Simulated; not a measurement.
# KAg4Sb3: what a guessed cell relaxes into, part 3 of 3

Aim: relax a trial structure of KAg4Sb3 and see where it ends.

DFT PBE, scalar-relativistic, plane waves, PAW.

## Step 4: Relaxation on the finer mesh

The end of the coarse run is made exact in the group found at a tolerance of 0.06 Å and reduced to its primitive cell.

input.yaml

```yaml
crystal:
  lattice:
    - [4.5000294069, 0.0, 0.0]
    - [0.0, 4.5000294069, 0.0]
    - [0.0, 0.0, 10.4362449395]
  atoms:
    - { symbol: K, position: [0.0, 0.0, 0.5] }
    - { symbol: Ag, position: [0.0, 0.5, 0.1710839117] }
    - { symbol: Ag, position: [0.5, 0.0, 0.1710839117] }
    - { symbol: Ag, position: [0.0, 0.5, 0.8289160883] }
    - { symbol: Ag, position: [0.5, 0.0, 0.8289160883] }
    - { symbol: Sb, position: [0.5, 0.5, 0.332343182] }
    - { symbol: Sb, position: [0.5, 0.5, 0.667656818] }
    - { symbol: Sb, position: [0.0, 0.0, 0.0] }
basis:
  ecutwfc: 420
kpoints:
  mp_grid: { grid: [8, 8, 4] }
hamiltonian:
  xc: pbe
scf:
  occupations: { method: gaussian, width: 0.1 }
output:
  forces: true
  stress: true
  eigenvalues: true
  write_density: true
  write_potential: true
  elf: true
  volumetric_format: npy
relax:
  adjacent_minimum: "off"
  f_tol: 0.01
  max_steps: 80
  cell: { stress_tol: 0.05 }
```

Launch:

```console
$ dft run input.yaml --threads 1 --pin off --max-ram 2560MiB --backend cpu --events-out ev --progress --plain --runs-dir out
```

The log of the run:

```text
Warning: RAYON_NUM_THREADS=1 ignored (pool sized by the plan → 1); use --threads N
[... 10 set-up lines as earlier in the session ...]
Crystal: 8 atoms, lattice volume = 211.337 Å³
Basis set: ecut = 420 eV, 4163 PW (Γ), exchange–correlation on 64×64×144 points (8 copies of the dense FFT grid, shifted against one another)
Bands: 78, of which v1, the nominal top of the filled ones, is band 65 counted from 1 (64 counted from 0)
[... 2 set-up lines as earlier in the session ...]
k-points: 45 of 256
[... 10 set-up lines as earlier in the session ...]
SCF iter   1: F=—  HF=-51353.679877 eV  |F-HF|=—  |Δ(HF+E_count)|=         —  Δρ=2.11e-3  dr2=7.80e-2  ethr=1.77e-3  ⟨swp⟩=6.4  Hψ=13323  notcnv=0  defer=66
preconditioner: auto → LDOS  [metal: Δε(μ)=0.018 eV  Ē_g=9.344 eV  σ=0.100 eV  W_gap=0.10  n_scr=56 (ndim 8)  ℏωp=20.8 eV  f_vac=0.063  D(μ)=5.15/eV (n_scr^D=38)  β→1.0]
SCF iter   2: F=—  HF=-51353.675980 eV  |F-HF|=—  |Δ(HF+E_count)|=   3.90e-3  Δρ=1.24e-3  dr2=4.74e-3  ethr=6.00e-5  ⟨swp⟩=2.2  Hψ=5230  notcnv=0  defer=114
SCF iter   3: F=—  HF=-51353.675530 eV  |F-HF|=—  |Δ(HF+E_count)|=   4.50e-4  Δρ=9.11e-4  dr2=4.46e-3  ethr=3.65e-6  ⟨swp⟩=2.1  Hψ=5985  notcnv=0  defer=114
SCF iter   4: F=—  HF=-51353.674723 eV  |F-HF|=—  |Δ(HF+E_count)|=   8.07e-4  Δρ=1.07e-4  dr2=3.79e-5  ethr=3.43e-6  ⟨swp⟩=2.0  Hψ=4450  notcnv=0  defer=114
SCF iter   5: F=—  HF=-51353.674952 eV  |F-HF|=—  |Δ(HF+E_count)|=   2.29e-4  Δρ=3.80e-5  dr2=2.50e-6  ethr=2.91e-8  ⟨swp⟩=2.0  Hψ=5338  notcnv=0  defer=114
SCF iter   6: F=—  HF=-51353.674952 eV  |F-HF|=—  |Δ(HF+E_count)|=   5.36e-7  Δρ=1.19e-5  dr2=3.94e-7  ethr=1.92e-9  ⟨swp⟩=2.0  Hψ=5416  notcnv=0  defer=114
SCF iter   7: F=-51353.674952 eV  HF=-51353.674952 eV  |F-HF|=4.41e-9  |Δ(HF+E_count)|=   1.14e-7  Δρ=2.71e-6  dr2=1.30e-8  ethr=7.69e-11  ⟨swp⟩=15.6  Hψ=26903  notcnv=0
SCF 1 converged in 7 iterations: F = -51353.674952 eV  dr2 = 1.30e-8
relax step   1: F+E_penalty+E_count = -51353.67495233 eV  Δ(F+E_penalty+E_count) = +0.000e0 eV  max|allowed force component| = 1.147e-1 eV/Å  Δτ_max = 0.0000 Å  P = +0.339 GPa  Ω = 211.337 Å³  (7 SCF iters, dr2 threshold 1.00e-7 eV, accepted)
Crystal: 8 atoms, lattice volume = 212.981 Å³
Basis set: ecut = 420 eV, 4161 PW (Γ), exchange–correlation on 64×64×144 points (8 copies of the dense FFT grid, shifted against one another)
[... 2 set-up lines as earlier in the session ...]
iter 1 solved again at ethr=4.94e-5 eV; its pass at ethr=3.10e-3 eV (dr2=6.43e-2 eV) is discarded
SCF iter   1: F=—  HF=-51353.806604 eV  |F-HF|=—  |Δ(HF+E_count)|=         —  Δρ=4.34e-3  dr2=6.27e-2  ethr=4.94e-5  ⟨swp⟩=2.9  Hψ=16756  notcnv=0
preconditioner: auto → LDOS  [metal: Δε(μ)=0.008 eV  Ē_g=9.278 eV  σ=0.100 eV  W_gap=0.05  n_scr=56 (ndim 8)  ℏωp=20.7 eV  f_vac=0.060  D(μ)=4.74/eV (n_scr^D=30)  β→1.0]
SCF iter   2: F=—  HF=-51353.798016 eV  |F-HF|=—  |Δ(HF+E_count)|=   8.59e-3  Δρ=2.44e-3  dr2=1.37e-2  ethr=4.82e-5  ⟨swp⟩=2.0  Hψ=5538  notcnv=0
SCF iter   3: F=—  HF=-51353.795093 eV  |F-HF|=—  |Δ(HF+E_count)|=   2.92e-3  Δρ=7.42e-4  dr2=1.32e-3  ethr=1.05e-5  ⟨swp⟩=2.0  Hψ=6082  notcnv=0
SCF iter   4: F=—  HF=-51353.794887 eV  |F-HF|=—  |Δ(HF+E_count)|=   2.06e-4  Δρ=1.40e-4  dr2=6.70e-5  ethr=1.02e-6  ⟨swp⟩=2.0  Hψ=5205  notcnv=0
SCF iter   5: F=—  HF=-51353.795143 eV  |F-HF|=—  |Δ(HF+E_count)|=   2.56e-4  Δρ=5.42e-5  dr2=6.81e-6  ethr=5.16e-8  ⟨swp⟩=2.0  Hψ=4845  notcnv=0
SCF iter   6: F=-51353.795142 eV  HF=-51353.795142 eV  |F-HF|=2.18e-8  |Δ(HF+E_count)|=   9.95e-7  Δρ=1.19e-5  dr2=2.78e-7  ethr=6.15e-10  ⟨swp⟩=13.5  Hψ=28051  notcnv=0
SCF 2 converged in 6 iterations: F = -51353.795142 eV  dr2 = 2.78e-7
relax step   2: F+E_penalty+E_count = -51353.79514195 eV  Δ(F+E_penalty+E_count) = -1.202e-1 eV  max|allowed force component| = 2.987e-1 eV/Å  Δτ_max = 0.0618 Å  P = -0.449 GPa  Ω = 212.981 Å³  energy of the carried Pulay correction = -4.070e-4 eV  (6 SCF iters, dr2 threshold 8.00e-7 eV, accepted)
Crystal: 8 atoms, lattice volume = 209.080 Å³
Basis set: ecut = 420 eV, 4089 PW (Γ), exchange–correlation on 64×64×144 points (8 copies of the dense FFT grid, shifted against one another)
iter 1 solved again at ethr=3.10e-5 eV; its pass at ethr=3.10e-3 eV (dr2=4.03e-2 eV) is discarded
SCF iter   1: F=—  HF=-51354.028918 eV  |F-HF|=—  |Δ(HF+E_count)|=         —  Δρ=4.17e-3  dr2=3.82e-2  ethr=3.10e-5  ⟨swp⟩=2.7  Hψ=17467  notcnv=0
preconditioner: auto → LDOS  [metal: Δε(μ)=0.004 eV  Ē_g=9.275 eV  σ=0.100 eV  W_gap=0.02  n_scr=54 (ndim 8)  ℏωp=20.9 eV  f_vac=0.051  D(μ)=3.38/eV (n_scr^D=16)  β→1.0]
SCF iter   2: F=—  HF=-51354.025042 eV  |F-HF|=—  |Δ(HF+E_count)|=   3.88e-3  Δρ=1.90e-3  dr2=1.10e-2  ethr=2.94e-5  ⟨swp⟩=2.0  Hψ=4947  notcnv=0
SCF iter   3: F=—  HF=-51354.022563 eV  |F-HF|=—  |Δ(HF+E_count)|=   2.48e-3  Δρ=5.94e-4  dr2=1.01e-3  ethr=8.45e-6  ⟨swp⟩=2.4  Hψ=5563  notcnv=0
SCF iter   4: F=—  HF=-51354.022372 eV  |F-HF|=—  |Δ(HF+E_count)|=   1.91e-4  Δρ=1.16e-4  dr2=4.51e-5  ethr=7.79e-7  ⟨swp⟩=2.0  Hψ=4732  notcnv=0
SCF iter   5: F=—  HF=-51354.022548 eV  |F-HF|=—  |Δ(HF+E_count)|=   1.76e-4  Δρ=4.24e-5  dr2=5.96e-6  ethr=3.47e-8  ⟨swp⟩=2.0  Hψ=5673  notcnv=0
SCF iter   6: F=-51354.022546 eV  HF=-51354.022546 eV  |F-HF|=3.77e-7  |Δ(HF+E_count)|=   1.43e-6  Δρ=1.06e-5  dr2=5.33e-7  ethr=6.15e-10  ⟨swp⟩=13.4  Hψ=27128  notcnv=0
SCF 3 converged in 6 iterations: F = -51354.022546 eV  dr2 = 5.33e-7
relax step   3: F+E_penalty+E_count = -51354.02254600 eV  Δ(F+E_penalty+E_count) = -2.274e-1 eV  max|allowed force component| = 2.208e-2 eV/Å  Δτ_max = 0.1133 Å  P = -0.067 GPa  Ω = 209.080 Å³  energy of the carried Pulay correction = +5.639e-4 eV  (6 SCF iters, dr2 threshold 8.00e-7 eV, accepted)
[... from here on, the SCF cycles and remarks between the steps are left out ...]
relax step   4: F+E_penalty+E_count = -51354.14197306 eV  Δ(F+E_penalty+E_count) = -1.194e-1 eV  max|allowed force component| = 1.570e-1 eV/Å  Δτ_max = 0.0424 Å  P = +0.525 GPa  Ω = 207.547 Å³  energy of the carried Pulay correction = +9.503e-4 eV  (6 SCF iters, dr2 threshold 8.00e-7 eV, accepted)
relax step   5: F+E_penalty+E_count = -51354.16167496 eV  Δ(F+E_penalty+E_count) = -1.970e-2 eV  max|allowed force component| = 1.847e-1 eV/Å  Δτ_max = 0.1296 Å  P = +0.031 GPa  Ω = 211.249 Å³  energy of the carried Pulay correction = +2.182e-5 eV  (6 SCF iters, dr2 threshold 8.00e-7 eV, accepted)
relax step   6: F+E_penalty+E_count = -51354.17856613 eV  Δ(F+E_penalty+E_count) = -1.689e-2 eV  max|allowed force component| = 1.498e-1 eV/Å  Δτ_max = 0.0930 Å  P = -0.400 GPa  Ω = 212.058 Å³  energy of the carried Pulay correction = -1.790e-4 eV  (6 SCF iters, dr2 threshold 8.00e-7 eV, accepted)
relax step   7: F+E_penalty+E_count = -51354.18946544 eV  Δ(F+E_penalty+E_count) = -1.090e-2 eV  max|allowed force component| = 4.052e-2 eV/Å  Δτ_max = 0.0542 Å  P = +0.107 GPa  Ω = 210.178 Å³  energy of the carried Pulay correction = +2.888e-4 eV  (5 SCF iters, dr2 threshold 8.00e-7 eV, accepted)
relax step   8: F+E_penalty+E_count = -51354.19073498 eV  Δ(F+E_penalty+E_count) = -1.270e-3 eV  max|allowed force component| = 3.400e-3 eV/Å  Δτ_max = 0.0127 Å  P = +0.004 GPa  Ω = 210.495 Å³  energy of the carried Pulay correction = +2.095e-4 eV  (5 SCF iters, dr2 threshold 1.26e-7 eV, accepted)
relax step   9: F+E_penalty+E_count = -51354.19344048 eV  Δ(F+E_penalty+E_count) = -2.706e-3 eV  max|allowed force component| = 3.359e-3 eV/Å  Δτ_max = 0.0000 Å  P = +0.038 GPa  Ω = 210.495 Å³  stress off target by 6.53e-2 GPa  SCF on the basis re-selected at this cell (its energy is not comparable with the rows above)  (7 SCF iters)
relax step  10: F+E_penalty+E_count = -51354.19348267 eV  Δ(F+E_penalty+E_count) = -4.219e-5 eV  max|allowed force component| = 2.968e-3 eV/Å  Δτ_max = 0.0025 Å  P = -0.023 GPa  Ω = 210.799 Å³  energy of the carried Pulay correction = -7.517e-5 eV  (5 SCF iters, dr2 threshold 1.07e-8 eV, accepted)
iter 1 solved again at ethr=2.26e-7 eV; its pass at ethr=3.10e-3 eV (dr2=2.94e-4 eV) is discarded
SCF iter   1: F=—  HF=-51354.193476 eV  |F-HF|=—  |Δ(HF+E_count)|=         —  Δρ=7.77e-6  dr2=2.56e-8  ethr=2.26e-7  ⟨swp⟩=3.1  Hψ=21786  notcnv=0
eigensolver tolerance schedule: the retry pair's looser diagonalisation over-reported the residual by 11500.74 of it (diagonalisation noise at 5.20 of the residual, at the tolerance the schedule requests for it); recorded, not acted on — ethr = c·dr2/N_el stays at c = 1.0e-1
preconditioner: auto → LDOS  [metal: Δε(μ)=0.018 eV  Ē_g=9.287 eV  σ=0.100 eV  W_gap=0.10  n_scr=54 (ndim 8)  ℏωp=20.8 eV  f_vac=0.054  D(μ)=3.42/eV (n_scr^D=16)  β→1.0]
SCF iter   2: F=—  HF=-51354.193562 eV  |F-HF|=—  |Δ(HF+E_count)|=   8.65e-5  Δρ=3.71e-6  dr2=2.77e-8  ethr=1.97e-11  ⟨swp⟩=3.2  Hψ=7772  notcnv=0
SCF iter   3: F=—  HF=-51354.193562 eV  |F-HF|=—  |Δ(HF+E_count)|=   7.29e-9  Δρ=8.68e-7  dr2=2.22e-9  ethr=1.97e-11  ⟨swp⟩=2.3  Hψ=5848  notcnv=0
SCF iter   4: F=—  HF=-51354.193562 eV  |F-HF|=—  |Δ(HF+E_count)|=  4.87e-10  Δρ=3.77e-7  dr2=4.65e-10  ethr=1.71e-12  ⟨swp⟩=2.0  Hψ=5674  notcnv=0
SCF iter   5: F=—  HF=-51354.193562 eV  |F-HF|=—  |Δ(HF+E_count)|=  1.16e-10  Δρ=2.10e-7  dr2=8.17e-11  ethr=1.00e-12  ⟨swp⟩=1.6  Hψ=4514  notcnv=0
SCF iter   6: F=-51354.193562 eV  HF=-51354.193562 eV  |F-HF|=0.00e0  |Δ(HF+E_count)|=  2.91e-11  Δρ=3.20e-8  dr2=4.91e-12  ethr=1.00e-12  ⟨swp⟩=7.8  Hψ=16837  notcnv=0
SCF 11 converged in 6 iterations: F = -51354.193562 eV  dr2 = 4.91e-12
relax step  11: F+E_penalty+E_count = -51354.19356226 eV  Δ(F+E_penalty+E_count) = -7.959e-5 eV  max|allowed force component| = 2.976e-3 eV/Å  Δτ_max = 0.0000 Å  P = -0.023 GPa  Ω = 210.799 Å³  stress off target by 2.76e-2 GPa  SCF on the basis re-selected at this cell (its energy is not comparable with the rows above)  (6 SCF iters)
basis re-selected at this cell: Δ(F+E_penalty+E_count) = -7.959e-5 eV, ΔP = -0.000 GPa vs the last step (what re-selecting the basis moved, of the pressure what is left beyond the Pulay correction that the steps carried, after the strain that the cell walked since its last selection, with what the two solves' SCF thresholds leave and, on support functions, any second-order correction that the steps lacked; it is no measure of the basis error at this ecutwfc). This SCF's stress stands 2.76e-2 GPa from its target on what of the cell is left free (relax.cell.stress_tol is 5.00e-2 GPa) and its largest allowed force component is 2.98e-3 eV/Å (relax.f_tol is 1.00e-2 eV/Å): within both
SCF converged after 6 iterations
Free energy (F): -51354.193562 eV
Harris-Foulkes:  -51354.193562 eV  (|F-HF|=0.00e0)
Internal energy: -51354.176475 eV  (E = F + TS)
E sigma→0 (E₀):  -51354.185019 eV
Entropy (-TS):   -0.017087 eV (-2.136 meV/atom)
Fermi energy:    10.217700 eV
--- Per-component energies (eV) ---
  E_band       = -2014.987340
  E_kinetic    = 2983.129933
  E_local      = -19055.413097  (includes V_loc(G=0)·N_el)
  E_nonlocal   = 1422.858868
  E_hartree    = 8595.546893
  E_xc         = -1287.826514
  E_vxc        = -1390.407048  (∫ρ·V_xc dr)
  E_paw        = -30120.543224  (= ΣΔE_a)
  E_vpaw       = -3166.251082  (= ΣTr[D̂ρ^β])
  E_aug_tail   = 0.001235  (compensation charges beyond the density's cutoff)
  E_ewald      = -13891.930570
  E_smearing   = -0.017087  (= −TS)
  E_closure    = 0.000000  (closes the sum)
  Σ components = -51354.193562   (vs F -51354.193562, Δ=0.00e0)
--- Forces (eV/Å), atoms counted from 1 ---
  atom   1  K      0.00000000     0.00000000     0.00000000
  atom   2  Ag     0.00000000    -0.00000000    -0.00273623
  atom   3  Ag    -0.00000000     0.00000000    -0.00273623
  atom   4  Ag    -0.00000000     0.00000000     0.00273623
  atom   5  Ag     0.00000000    -0.00000000     0.00273623
  atom   6  Sb    -0.00000000     0.00000000    -0.00297574
  atom   7  Sb     0.00000000    -0.00000000     0.00297574
  atom   8  Sb     0.00000000    -0.00000000     0.00000000
  max |Σ_I F_I| component: 3.25e-18 eV/Å
--- Stress (GPa, compression-positive) ---
       -0.027566      -0.000000       0.000000
       -0.000000      -0.027566      -0.000000
        0.000000      -0.000000      -0.013374
  P = ⅓ Tr σ = -0.0228 GPa (-0.228 kbar)
--- Band table (eV; the first three rows and the last of 45) ---
  k-point 0: bands = ["-81.7700", "-81.7694", "-81.7689", "-81.7683", "-45.2600", "-45.2600", "-45.2597", "-45.2584", "-45.2584", "-45.2583", "-45.2507", "-45.2507", "-45.2492", "-45.2492", "-45.2398", "-45.2386", "-20.2478", "-18.7277", "-18.6444", "-18.6444", "-18.6423", "-18.6423", "-18.6364", "-18.6349", "-18.6159", "-18.5857", "-18.5857", "-18.5528", "-18.5479", "-18.5420", "-18.5382", "-18.5324", "-3.7679", "-3.7654", "-3.7654", "-0.3326", "0.5047", "1.2683", "4.6953", "4.7433", "4.8814", "4.8814", "5.2553", "5.3622", "5.4502", "5.5589", "5.5589", "5.5615", "5.5615", "5.5626", "5.8657", "6.0794", "6.1079", "6.1135", "6.1135", "6.4303", "6.4720", "6.4989", "8.1340", "8.1984", "8.1984", "9.0241", "10.0456", "10.0456", "10.6635", "10.6635", "10.9347", "11.8205", "12.2788", "12.6488", "12.7359", "13.2948", "14.4454", "15.5705", "15.5705", "15.5942", "15.8527", "15.8658"]
  k-point 1: bands = ["-81.7700", "-81.7694", "-81.7689", "-81.7683", "-45.2600", "-45.2600", "-45.2597", "-45.2584", "-45.2584", "-45.2583", "-45.2507", "-45.2507", "-45.2492", "-45.2492", "-45.2398", "-45.2386", "-20.2478", "-18.7277", "-18.6445", "-18.6445", "-18.6422", "-18.6422", "-18.6364", "-18.6349", "-18.6159", "-18.5857", "-18.5857", "-18.5528", "-18.5479", "-18.5420", "-18.5382", "-18.5324", "-3.7685", "-3.7654", "-3.7654", "-0.2604", "0.3351", "1.3787", "4.6668", "4.8158", "4.8887", "4.8887", "5.2558", "5.3616", "5.3746", "5.5122", "5.5122", "5.5722", "5.5922", "5.5922", "5.9691", "6.0795", "6.1078", "6.1132", "6.1132", "6.4174", "6.4720", "6.4989", "7.6708", "8.3233", "8.3233", "9.5617", "9.5617", "9.6262", "10.9961", "11.1800", "11.1800", "11.4826", "11.9631", "12.1139", "13.7105", "13.7857", "14.1683", "14.7866", "14.7866", "15.8532", "16.0205", "16.5927"]
  k-point 2: bands = ["-81.7700", "-81.7694", "-81.7689", "-81.7683", "-45.2600", "-45.2600", "-45.2597", "-45.2584", "-45.2584", "-45.2583", "-45.2507", "-45.2507", "-45.2492", "-45.2492", "-45.2398", "-45.2386", "-20.2478", "-18.7277", "-18.6446", "-18.6446", "-18.6420", "-18.6420", "-18.6364", "-18.6349", "-18.6159", "-18.5857", "-18.5857", "-18.5528", "-18.5479", "-18.5420", "-18.5382", "-18.5324", "-3.7690", "-3.7654", "-3.7654", "-0.1368", "0.1364", "1.4668", "4.6479", "4.8934", "4.8963", "4.8963", "5.2564", "5.2941", "5.3610", "5.4872", "5.4872", "5.5821", "5.6009", "5.6009", "6.0797", "6.0851", "6.1078", "6.1133", "6.1133", "6.4042", "6.4720", "6.4989", "7.3425", "8.5153", "8.5153", "9.1835", "9.1835", "10.4142", "10.6596", "11.0908", "11.5569", "11.5569", "11.6465", "12.6627", "12.9602", "14.3412", "14.3412", "14.5884", "14.9929", "15.8091", "15.8537", "16.0824"]
  k-point 44: bands = ["-81.7697", "-81.7697", "-81.7686", "-81.7686", "-45.2625", "-45.2607", "-45.2589", "-45.2589", "-45.2578", "-45.2562", "-45.2532", "-45.2515", "-45.2484", "-45.2469", "-45.2392", "-45.2392", "-20.2462", "-18.7275", "-18.6461", "-18.6461", "-18.6427", "-18.6427", "-18.6360", "-18.6337", "-18.6160", "-18.5866", "-18.5866", "-18.5525", "-18.5466", "-18.5408", "-18.5381", "-18.5326", "-3.7958", "-3.7958", "-3.7530", "0.2081", "0.7581", "1.7385", "4.7523", "4.7523", "5.2297", "5.2297", "5.3626", "5.3626", "5.5569", "5.5569", "5.6810", "5.7290", "5.7290", "5.7500", "5.8412", "5.8833", "5.9339", "6.0853", "6.1501", "6.1852", "6.2855", "6.2855", "7.3106", "7.3106", "7.5237", "7.5237", "7.6274", "7.8491", "9.2456", "9.2456", "10.7766", "12.9115", "12.9115", "13.4811", "14.0539", "15.9847", "16.7639", "17.0307", "17.2396", "17.2396", "17.6442", "17.6551"]
--- Relaxed structure (9 steps of the walk, 9 accepted, 2 SCFs on fresh bases) ---
  F+E_penalty+E_count = -51354.19356226 eV   max|allowed force component| = 2.976e-3 eV/Å   (the final SCF, on the basis selected at the relaxed cell)
  cell:  # Å, volume = 210.7989 Å³
    - [4.896208323463164, -5.092513935429218e-34, -5.729127833206487e-34]
    - [2.6917573658697295e-33, 4.896208323463164, 8.00252189853163e-34]
    - [1.370825483387705e-33, 1.8559051756135454e-33, 8.793232088398792]
  atoms:
    - { symbol: K, position: [-3.204847384377977e-33, 1.3471390691841646e-33, 0.5] }
    - { symbol: Ag, position: [-2.94573886442057e-34, 0.5, 0.17512194643667636] }
    - { symbol: Ag, position: [0.5, 8.415857625059672e-34, 0.17512194643667636] }
    - { symbol: Ag, position: [-8.081500704810454e-34, 0.5, 0.8248780535633233] }
    - { symbol: Ag, position: [0.5, 8.843839260342803e-34, 0.8248780535633233] }
    - { symbol: Sb, position: [0.5, 0.5, 0.3371301799789726] }
    - { symbol: Sb, position: [0.5, 0.5, 0.6628698200210273] }
    - { symbol: Sb, position: [7.0747365180787e-33, -7.258969767184963e-34, 1.6622103889216662e-19] }
```

Wall time 6 min (1 thread of AMD EPYC 7B13 (Zen 3), shared host); peak memory 0.86 GiB.

Step by step:

```csv
step,E - E(step 1) (eV/cell),largest force component (eV/Å),pressure (GPa),volume (Å³)
1,0.0000,0.1147,0.34,211.34
2,-0.1202,0.2987,-0.45,212.98
3,-0.3476,0.0221,-0.07,209.08
4,-0.4670,0.1570,0.52,207.55
5,-0.4867,0.1847,0.03,211.25
6,-0.5036,0.1498,-0.40,212.06
7,-0.5145,0.0405,0.11,210.18
8,-0.5158,0.0034,0.00,210.50
9,-0.5185,0.0034,0.04,210.50
10,-0.5185,0.0030,-0.02,210.80
11,-0.5186,0.0030,-0.02,210.80
```

Step 1 is the start. Steps 9, 11 each repeat the geometry before them on a plane-wave basis chosen anew, so the energy can jump there without any move.

|  | before | after | change |
| --- | --- | --- | --- |
| a (Å) | 4.500 | 4.896 | +8.8 % |
| b (Å) | 4.500 | 4.896 | +8.8 % |
| c (Å) | 10.436 | 8.793 | -15.7 % |
| volume (Å³/atom) | 26.42 | 26.35 | -0.3 % |
| shortest distance (Å) | 2.810 | 2.832 | +0.8 % |
| space group (0.01 Å) | P4/mmm | P4/mmm | same |

The run keeps the 16 symmetry operations of the start, so it could not have lowered the symmetry.

Density in a lattice plane of the grid's cell (edges 4.90 and 8.79 Å, at 0.000 of the third edge), which holds K and Ag and Sb.

Values in e/Å³, 12 rows by 6 columns:
```
 1.78  0.44  0.40  2.09  0.40  0.44
 0.15  0.14  1.96 19.37  1.96  0.14
 0.03  0.06  0.52  4.21  0.52  0.06
 0.05  0.03  0.08  0.14  0.08  0.03
 1.60  0.28  0.03  0.03  0.03  0.28
 4.11  1.12  0.03  0.02  0.03  1.12
 1.60  0.28  0.03  0.03  0.03  0.28
 0.05  0.03  0.08  0.14  0.08  0.03
 0.03  0.06  0.52  4.21  0.52  0.06
 0.15  0.14  1.96 19.37  1.96  0.14
 1.78  0.44  0.40  2.09  0.40  0.44
23.16  1.09  0.18  0.16  0.18  1.09
```
Columns run along the first of these edges and rows up along the second, over one cell in 6 and 12 even steps from the bottom left corner. Atoms in the plane (fractional): K at (1.00, 0.50), Ag at (0.50, 0.18), Ag at (0.50, 0.82), Sb at (0.00, 0.00).

ELF in the same plane.

Ten even steps from '0' (0.00) to '9' (0.87):
```
01344222224431
34442355532444
55422579752245
33222579752223
01112355532111
00012222222100
21001122211001
98510011100158
99950000000599
58970000000798
99950000000599
98510011100158
21001122211001
00012222222100
01112355532111
33222579752223
55422579752245
34442355532444
01344222224431
00245321235420
```
Columns run along the first of these edges and rows up along the second, over one cell in 14 and 20 even steps from the bottom left corner. Atoms in the plane (fractional): K at (1.00, 0.50), Ag at (0.50, 0.18), Ag at (0.50, 0.82), Sb at (0.00, 0.00).

Both are smooth fields of the valence electrons: close to the nuclei they are not physical.

Maxima of ELF outside the ion cores: 0.60 on the Sb–Sb line, 1.4 Å from Sb; 0.59 beside Sb, off the lines to its neighbours, 1.4 Å from Sb.

## Step 5: Results

What follows sums up all 3 parts. Changes of volume or cell count from the first structure of part 1.

| quantity | value |
| --- | --- |
| symmetry at the end (tolerance 0.05 Å) | space group P4/mmm (No. 123) |
| conventional cell | a = 4.896 Å, b = 4.896 Å, c = 8.793 Å, α = 90.00°, β = 90.00°, γ = 90.00° |
| volume | 26.35 Å³/atom |
| energy over the elements | -0.09 eV/atom |
| gap on the mesh | none (metal) |

In words: The space group P4/mmm (No. 123) is kept, and the volume per atom shrinks by 2.8 % from the first guess. A negative formation energy is needed for stability but isn't enough; other structures and compounds were not set against it here. No finished test with a distortion of lower symmetry is shown, so the end may be a saddle point. Spin-orbit coupling is left out for Sb.
